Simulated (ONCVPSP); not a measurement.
# An ONCV potential for Nb, from input to tests

Aim: build the potential from the settings below, then test how well it stands in for the atom: other configurations, scattering, ghost states and the plane-wave cutoff that it needs.

Program: ONCVPSP 4.0.1. Reference atom: PBE, scalar-relativistic, spherical and spin-unpolarised. All values are calculated.

### 1 The design

The settings as typed:

```
element                 : niobium (Nb, Z = 41)
type                    : optimised norm-conserving Vanderbilt (ONCV)
frozen core             : [Ar] 3d10
valence charge          : 13
reference configuration : 4s2 4p6 4d4 5s1
partial waves           : 4s+5s: rc 1.70 bohr, ncon 4, nbas 7, qcut 7.2 1/bohr, 2 projectors; 4p: rc 1.25 bohr, ncon 4, nbas 8, qcut 5.3 1/bohr, 1 projector; 4d: rc 2.30 bohr, ncon 4, nbas 9, qcut 7.6 1/bohr, 2 projectors, debl 2.1 Ha
local potential         : polynomial inside 1.15 bohr (lpopt 5, dvloc0 2 Ha)
core correction         : Teter function, fcfact 5, rcfact 1.45
```

The outer shells as boxes (Hund's rule for the drawing; the calculation is spin-unpolarised):

```
[Ar] core
3d [↑↓][↑↓][↑↓][↑↓][↑↓]
4s [↑↓]
4p [↑↓][↑↓][↑↓]
4d [↑ ][↑ ][↑ ][↑ ][  ]
5s [↑ ]
```

An earlier all-electron run gives the scale for the radii.

All-electron outer shells of the reference configuration (PBE, scalar-relativistic, ld1.x):

| shell | level (eV) | outermost node (bohr) | outermost maximum (bohr) |
| --- | --- | --- | --- |
| 3d | -196.29 | – | 0.33 |
| 4s | -58.39 | 0.53 | 1.04 |
| 4p | -34.52 | 0.54 | 1.12 |
| 5s | -3.98 | 1.41 | 3.08 |
| 4d | -3.04 | 0.55 | 1.49 |
| 5p | -1.11 | 1.63 | 4.26 |

### 2 Generation

The input, Nb.dat:

```
# ATOM AND REFERENCE CONFIGURATION
# atsym  z   nc   nv     iexc    psfile
  Nb 41.00    6    4        4      upf
#
#   n    l    f
    1    0    2.00
    2    0    2.00
    2    1    6.00
    3    0    2.00
    3    1    6.00
    3    2   10.00
    4    0    2.00
    4    1    6.00
    4    2    4.00
    5    0    1.00
#
# PSEUDOPOTENTIAL AND OPTIMIZATION
# lmax
    2
#
#   l,   rc,      ep,       ncon, nbas, qcut
    0    1.70    0.00    4    7    7.20
    1    1.25    0.00    4    8    5.30
    2    2.30    0.00    4    9    7.60
#
# LOCAL POTENTIAL
# lloc, lpopt,  rc(5),   dvloc0
    4    5    1.15    2.00
#
# VANDERBILT-KLEINMAN-BYLANDER PROJECTORs
# l, nproj, debl
    0    2    1.10
    1    1    1.40
    2    2    2.10
#
# MODEL CORE CHARGE
# icmod, fcfact, rcfact
    3    5.00    1.45
#
# LOG DERIVATIVE ANALYSIS
# epsh1, epsh2, depsh
   -4.00    5.00    0.02
#
# OUTPUT GRID
# rlmax, drl
    6.00    0.01
#
# TEST CONFIGURATIONS
# ncnf
    4
# nvcnf
#   n    l    f
    4
    4    0    2.00
    4    1    6.00
    4    2    4.00
    5    0    0.00
#
    4
    4    0    2.00
    4    1    6.00
    4    2    3.00
    5    0    0.00
#
    4
    4    0    2.00
    4    1    6.00
    4    2    2.00
    5    0    0.00
#
    4
    4    0    2.00
    4    1    6.00
    4    2    3.00
    5    0    1.00
#
```

The run is started by

```bash
$ oncvpsp.x < Nb.dat > Nb.out
```

What the program wrote to Nb.out (without the consistency checks and plot data):

```text
ONCVPSP  (Optimized Norm-Conservinng Vanderbilt PSeudopotential)
scalar-relativistic version 4.0.1

#   n    l    f        energy (Ha)
    1    0    2.00    -6.9120290E+02
    2    0    2.00    -9.6681772E+01
    2    1    6.00    -8.6326918E+01
    3    0    2.00    -1.6131227E+01
    3    1    6.00    -1.2746200E+01
    3    2   10.00    -7.2135589E+00
    4    0    2.00    -2.1459372E+00
    4    1    6.00    -1.2686276E+00
    4    2    4.00    -1.1173118E-01
    5    0    1.00    -1.4633998E-01

Reference configufation results
  iterations    23
  all-electron total energy (Ha)   -3.81961209D+03

Begin loop to  construct optimized pseudo wave functions
and semi-local pseudopoentials for all angular momenta

Calculating optimized projector #   1

 for l=   0

    Fraction of norm inside rc  0.905718
    Optimizing pswf for qcut=   7.21 a_B^-1,  ecut=  25.96 Ha
    Residual kinetic energy error=  3.54D-06 Ha

    Energy error per electron        Cutoff
         Ha          eV             Ha
         0.01000     0.27211       14.39
         0.00100     0.02721       18.66
         0.00010     0.00272       21.99
         0.00001     0.00027       24.56

Calculating optimized projector #   2

 for l=   0

    Fraction of norm inside rc  0.040509
    Optimizing pswf for qcut=   7.21 a_B^-1,  ecut=  25.96 Ha
    Residual kinetic energy error=  2.50D-06 Ha

    Energy error per electron        Cutoff
         Ha          eV             Ha
         0.01000     0.27211       10.26
         0.00100     0.02721       16.42
         0.00010     0.00272       20.77
         0.00001     0.00027       24.05

Calculating optimized projector #   1

 for l=   1

    Fraction of norm inside rc  0.501120
    Optimizing pswf for qcut=   5.29 a_B^-1,  ecut=  13.97 Ha
    Residual kinetic energy error=  1.15D-02 Ha

    Energy error per electron        Cutoff
         Ha          eV             Ha
         0.01000     0.27211       15.20
         0.00100     0.02721      104.67
         0.00010     0.00272      130.85
         0.00001     0.00027      170.74

   Wellstate for l =  2  n =  6
     eigenvalue =   1.9883
     asymptotic potential =   2.4883
     half-point radius =  4.0519

Calculating optimized projector #   1

 for l=   2

    Fraction of norm inside rc  0.629216
    Optimizing pswf for qcut=   7.60 a_B^-1,  ecut=  28.85 Ha
    Residual kinetic energy error=  6.41D-09 Ha

    Energy error per electron        Cutoff
         Ha          eV             Ha
         0.01000     0.27211       11.70
         0.00100     0.02721       15.76
         0.00010     0.00272       19.27
         0.00001     0.00027       22.08

Calculating optimized projector #   2

 for l=   2

    Fraction of norm inside rc  0.203609
    Optimizing pswf for qcut=   7.60 a_B^-1,  ecut=  28.85 Ha
    Residual kinetic energy error=  1.05D-07 Ha

    Energy error per electron        Cutoff
         Ha          eV             Ha
         0.01000     0.27211       13.77
         0.00100     0.02721       18.05
         0.00010     0.00272       21.56
         0.00001     0.00027       24.65

Construct Vanderbilt / Kleinmman-Bylander projectors

B matrix Hermiticity error, ll=   0
   1   2    1.5609E-04

  Orthonormal projector coefficients  1.0698E+01  1.4017E+00

B matrix Hermiticity error, ll=   2
   1   2   -1.2696E-04

  Orthonormal projector coefficients -1.3311E+01  1.2418E+00

Model core correction analysis
  based on d2Exc/dn_idn_j

d2excae - all-electron derivatives

   -3.405386D-02   -2.996048D-02   -1.363743D-02   -1.823545D-03
   -2.996070D-02   -2.822247D-02   -1.556319D-02   -2.385476D-03
   -1.363758D-02   -1.556326D-02   -1.779937D-02   -1.261313D-02
   -1.823287D-03   -2.384752D-03   -1.260954D-02   -2.752919D-02

d2excps - pseudofunction derivatives with no core correction

   -3.978214D-02   -3.317836D-02   -1.438944D-02   -2.400018D-03
   -3.317928D-02   -3.041810D-02   -1.626442D-02   -2.714772D-03
   -1.438973D-02   -1.626451D-02   -1.809880D-02   -1.267258D-02
   -2.399874D-03   -2.714079D-03   -1.266898D-02   -2.758649D-02

rms 2nd derivative error    1.959662E-03

rmatch, rhocmatch    0.7995    8.8773

Teter function model core charge with specified parameters

d2excps - pseudofunction derivatives with core correction

   -2.915394D-02   -2.659201D-02   -1.297466D-02   -1.581293D-03
   -2.659201D-02   -2.614831D-02   -1.533710D-02   -2.208613D-03
   -1.297471D-02   -1.533715D-02   -1.791347D-02   -1.255911D-02
   -1.581009D-03   -2.207880D-03   -1.255551D-02   -2.752209D-02

rms 2nd derivative error    1.805992E-03

Pseudoatom total energy  -57.093799

Diagnostic tests using Vanderbilt-Kleinman-Bylander pseudopotentials
  1 or more projectors used as specified by nproj input data

   l    rcore       rmatch      e in        delta e   norm test  slope test

   0   1.7091727   1.7610669  -2.1459372  -0.0000003   1.0001289   1.0001280
   0   1.7091727   1.7610669  -0.1463400   0.0000029   1.0000400   1.0000341

   1   1.2522498   1.2902708  -1.2686276  -0.0000173   0.9999993   1.0000404

   2   2.3050746   2.3750617  -0.1117312  -0.0001285   1.0001617   0.9994180
   2   2.3050746   2.3750617   1.9882688   0.0003243   1.0009986   1.0009986

 Testing for bound ghosts
   n   l    E NL Schr. Eq   E Basis Diag.   E Cutoff

   1   0       -2.145937       -2.145934     64.96
   2   0       -0.146337       -0.061148     64.96

   2   1       -1.268645       -1.266204    141.21

   3   2       -0.111860       -0.109507     83.38

 Testing for highly-localized positive-energy ghosts
       l    <radius>/rc     E Basis Diag.   E Cutoff

       0        0.769464        7.595459     64.96  WARNING - GHOST(+)

       2        0.638848        0.785068     83.38  WARNING - GHOST(+)

Test configuration 0

   n   l     f        eae           eps        diff
   1   0  2.0000 -691.20290143
   2   0  2.0000  -96.68177154
   2   1  6.0000  -86.32691751
   3   0  2.0000  -16.13122659
   3   1  6.0000  -12.74619995
   3   2 10.0000   -7.21355889
   4   0  2.0000   -2.14593718   -2.14593748   -3.08D-07
   4   1  6.0000   -1.26862757   -1.26864488   -1.73D-05
   4   2  4.0000   -0.11173118   -0.11185968   -1.29D-04
   5   0  1.0000   -0.14633998   -0.14633705    2.94D-06

    Total energies and differences
      AE_ref= -3.81961209D+03  AE_tst= -3.81961209D+03  dif=  0.00D+00
      PS_ref= -5.70937986D+01  PS_tst= -5.70937986D+01  dif=  4.26D-14
      PSP excitation error= -4.26D-14

Test configuration 1

   n   l     f        eae           eps        diff
   1   0  2.0000 -691.43928562
   2   0  2.0000  -96.91438472
   2   1  6.0000  -86.55977926
   3   0  2.0000  -16.36471742
   3   1  6.0000  -12.97966768
   3   2 10.0000   -7.44673710
   4   0  2.0000   -2.38164956   -2.38237849   -7.29D-04
   4   1  6.0000   -1.50567377   -1.50606805   -3.94D-04
   4   2  4.0000   -0.34208150   -0.34226014   -1.79D-04

    Total energies and differences
      AE_ref= -3.81961209D+03  AE_tst= -3.81936817D+03  dif=  2.44D-01
      PS_ref= -5.70937986D+01  PS_tst= -5.68498003D+01  dif=  2.44D-01
      PSP excitation error= -7.64D-05

Test configuration 2

   n   l     f        eae           eps        diff
   1   0  2.0000 -691.85416461
   2   0  2.0000  -97.33380226
   2   1  6.0000  -86.97885088
   3   0  2.0000  -16.78199945
   3   1  6.0000  -13.39694346
   3   2 10.0000   -7.86443472
   4   0  2.0000   -2.78903468   -2.78916495   -1.30D-04
   4   1  6.0000   -1.90630911   -1.90637651   -6.74D-05
   4   2  3.0000   -0.70189529   -0.70209673   -2.01D-04

    Total energies and differences
      AE_ref= -3.81961209D+03  AE_tst= -3.81885220D+03  dif=  7.60D-01
      PS_ref= -5.70937986D+01  PS_tst= -5.63336339D+01  dif=  7.60D-01
      PSP excitation error= -2.73D-04

Test configuration 3

psatom: WARNING lschvkbb convergence error n,l,iter=   3   2   5
ea(ii),et,emin,emax -1.349507E-01 -1.484458E-01 -1.484458E-01 -1.484458E-01
run_config: WARNING for fully non-local PS atom, stg. 1
 WARNING no output for configuration 4

Test configuration 4

   n   l     f        eae           eps        diff
   1   0  2.0000 -691.55185594
   2   0  2.0000  -97.03515258
   2   1  6.0000  -86.67996307
   3   0  2.0000  -16.48328084
   3   1  6.0000  -13.09826449
   3   2 10.0000   -7.56598737
   4   0  2.0000   -2.49192931   -2.49132327    6.06D-04
   4   1  6.0000   -1.60982637   -1.60957020    2.56D-04
   4   2  3.0000   -0.41900461   -0.41922859   -2.24D-04
   5   0  1.0000   -0.38585554   -0.38586571   -1.02D-05

    Total energies and differences
      AE_ref= -3.81961209D+03  AE_tst= -3.81935419D+03  dif=  2.58D-01
      PS_ref= -5.70937986D+01  PS_tst= -5.68357400D+01  dif=  2.58D-01
      PSP excitation error= -1.57D-04
```

It took 3.9 s on 1 thread, shared host.

Partial waves on a coarse radial grid (AE all-electron, PS pseudo):

```csv
r (bohr),4p AE,4p PS
0.115,0.2517,0.0251
0.230,-0.3265,0.0910
0.345,-0.5060,0.1896
0.460,-0.2713,0.3219
0.575,0.1073,0.4723
0.690,0.4616,0.6154
0.805,0.7270,0.7490
0.920,0.8943,0.8756
1.035,0.9757,0.9659
1.150,0.9909,0.9901
1.265,0.9602,0.9602
1.380,0.9005,0.9005
1.495,0.8248,0.8248
1.610,0.7423,0.7423
1.725,0.6592,0.6592
1.840,0.5794,0.5794
1.955,0.5052,0.5052
2.070,0.4377,0.4377
2.185,0.3773,0.3773
2.300,0.3239,0.3239
2.415,0.2771,0.2771
2.530,0.2364,0.2364
2.645,0.2011,0.2011
2.760,0.1709,0.1709
2.875,0.1449,0.1449
2.990,0.1227,0.1227
```

Densities times 4π (e/bohr³); a dash where the program caps the true core:

```csv
r (bohr),pseudo valence,true core,model core
0.115,1.325,–,43.02
0.345,3.48,–,33.47
0.575,6.832,–,19.99
0.805,8.768,8.45,8.904
1.035,8.517,0.966,2.785
1.265,5.757,0.1144,0.5397
1.495,3.217,0.01421,0.04544
1.725,1.714,0.001844,3.741e-05
1.955,0.9382,0.0002491,0.0009158
2.185,0.5439,3.46e-05,0.0001225
2.415,0.3372,4.928e-06,2.156e-05
2.645,0.2225,7.005e-07,2.991e-05
2.875,0.1542,1e-07,2.266e-07
```

### 3 The configuration tests of the same run

1 test gave no usable energy difference (4s2 4p6 4d2 5s0).

Excitation and ionisation energies from 4s2 4p6 4d4 5s1, with the error of the potential.

```tsv
valence configuration	charge	ΔE all-electron (eV)	error AE − PS (meV)
4s2 4p6 4d4 5s0	+1	6.637	-2.1
4s2 4p6 4d3 5s0	+2	20.678	-7.4
4s2 4p6 4d3 5s1	+1	7.018	-4.3
```

### 4 Does it scatter like the atom?

Taken from the files of the generation run. The phase is arctan(r·R′/R) of the radial function R, unwrapped, with energies in Ha. A pole is an energy at which the radial function vanishes at the test radius. The pseudo phase is shifted by a multiple of π to meet the all-electron one at the reference energy. Levels narrower than the energy grid can be missing from the poles. The last column is the largest difference on the grid between −0.5 and +0.5 Ha.

| channel | radius (bohr) | reference (Ha) | poles AE | poles PS | window around the reference with phases within 0.05 rad (Ha) | largest difference near zero (rad) |
| --- | --- | --- | --- | --- | --- | --- |
| s | 1.73 | -0.15 | -1.53 | -1.53 | the whole range | 0.000 |
| p | 1.27 | -1.27 | 2.71 | 2.17 | below 2.8 | 0.008 |
| d | 2.33 | -0.11 | 0.39, 4.35 | 0.39, 0.79, 4.41 | below 0.8 | 0.001 |

Phases (rad) along the scan:

```csv
E (Ha),p AE,p PS,s AE,s PS
-3.98,0.805,0.784,1.137,1.137
-3.50,0.611,0.587,0.983,0.983
-3.02,0.312,0.288,0.531,0.531
-2.54,-0.099,-0.116,-0.752,-0.752
-2.06,-0.526,-0.532,-1.361,-1.361
-1.58,-0.850,-0.851,-1.558,-1.558
-1.10,-1.064,-1.065,-1.664,-1.664
-0.62,-1.206,-1.208,-1.747,-1.747
-0.14,-1.304,-1.308,-1.830,-1.830
0.34,-1.375,-1.384,-1.936,-1.936
0.82,-1.431,-1.443,-2.099,-2.099
1.30,-1.475,-1.493,-2.411,-2.412
1.78,-1.512,-1.537,-3.047,-3.053
2.26,-1.544,-1.579,-3.779,-3.787
2.74,-1.573,-1.621,-4.168,-4.175
3.22,-1.599,-1.668,-4.356,-4.362
3.70,-1.625,-1.726,-4.462,-4.469
4.18,-1.650,-1.807,-4.531,-4.538
4.66,-1.676,-1.942,-4.579,-4.588
```

### 5 Plane-wave cutoff and ghosts

From the same output: the cutoffs (Ha) at which the residual kinetic energy of the hardest occupied pseudo-wave falls to 1 and 0.1 mHa per electron are 105 Ha and 131 Ha.

The program's own ghost test: no bound ghost flagged; GHOST(+) flagged for s at 206.7 eV, d at 21.4 eV.

Cutoff (Ha) at which the first wave of each channel reaches a given error (Ha per electron):

```csv
error,s,p,d
1.0e-02,14.4,15.2,11.7
3.2e-03,16.7,39.6,13.8
1.0e-03,18.7,104.7,15.8
3.2e-04,20.4,121.0,17.6
1.0e-04,22.0,130.8,19.3
3.2e-05,23.3,139.9,20.8
1.0e-05,24.6,170.7,22.1
```

### 6 Outcome

```
                                                quantity                                            value
  cutoffs for 1 and 0.1 mHa per electron, occupied waves                                105 Ha and 131 Ha
                                            bound ghosts                                       none found
                                          GHOST(+) flags                          s at 207 eV, d at 21 eV
                            largest test error (AE − PS)  -7.4 meV, for 4s2 4p6 4d3 5s0 (1 test unsolved)
largest phase difference near zero energy, channels read                                        0.008 rad
 rms error of d²Exc/dn², without and with the model core                                1.96 and 1.81 mHa
```

**Reading.** The worst unpolarised test, 4s2 4p6 4d3 5s0, is off by 7.4 meV on 20.7 eV; by total energies transferability rates as good where solved. Of the tests 1 gave no usable energy difference, which is a warning in itself. The potential is very hard: the looser tolerance needs 105 Ha. At the looser tolerance the 4p wave is the slowest; 4s needs 19 Ha. No bound ghost shows below the valence levels. Near zero energy the phases of the channels with partial waves agree within 0.008 rad. The pseudo curves have a pole with no partner nearby in the atom's: d at 0.79 Ha. At positive energy that is a spurious or a displaced resonance. The program also flags highly localised states, GHOST(+) (s, d). All of this concerns the isolated atom, not yet a solid.
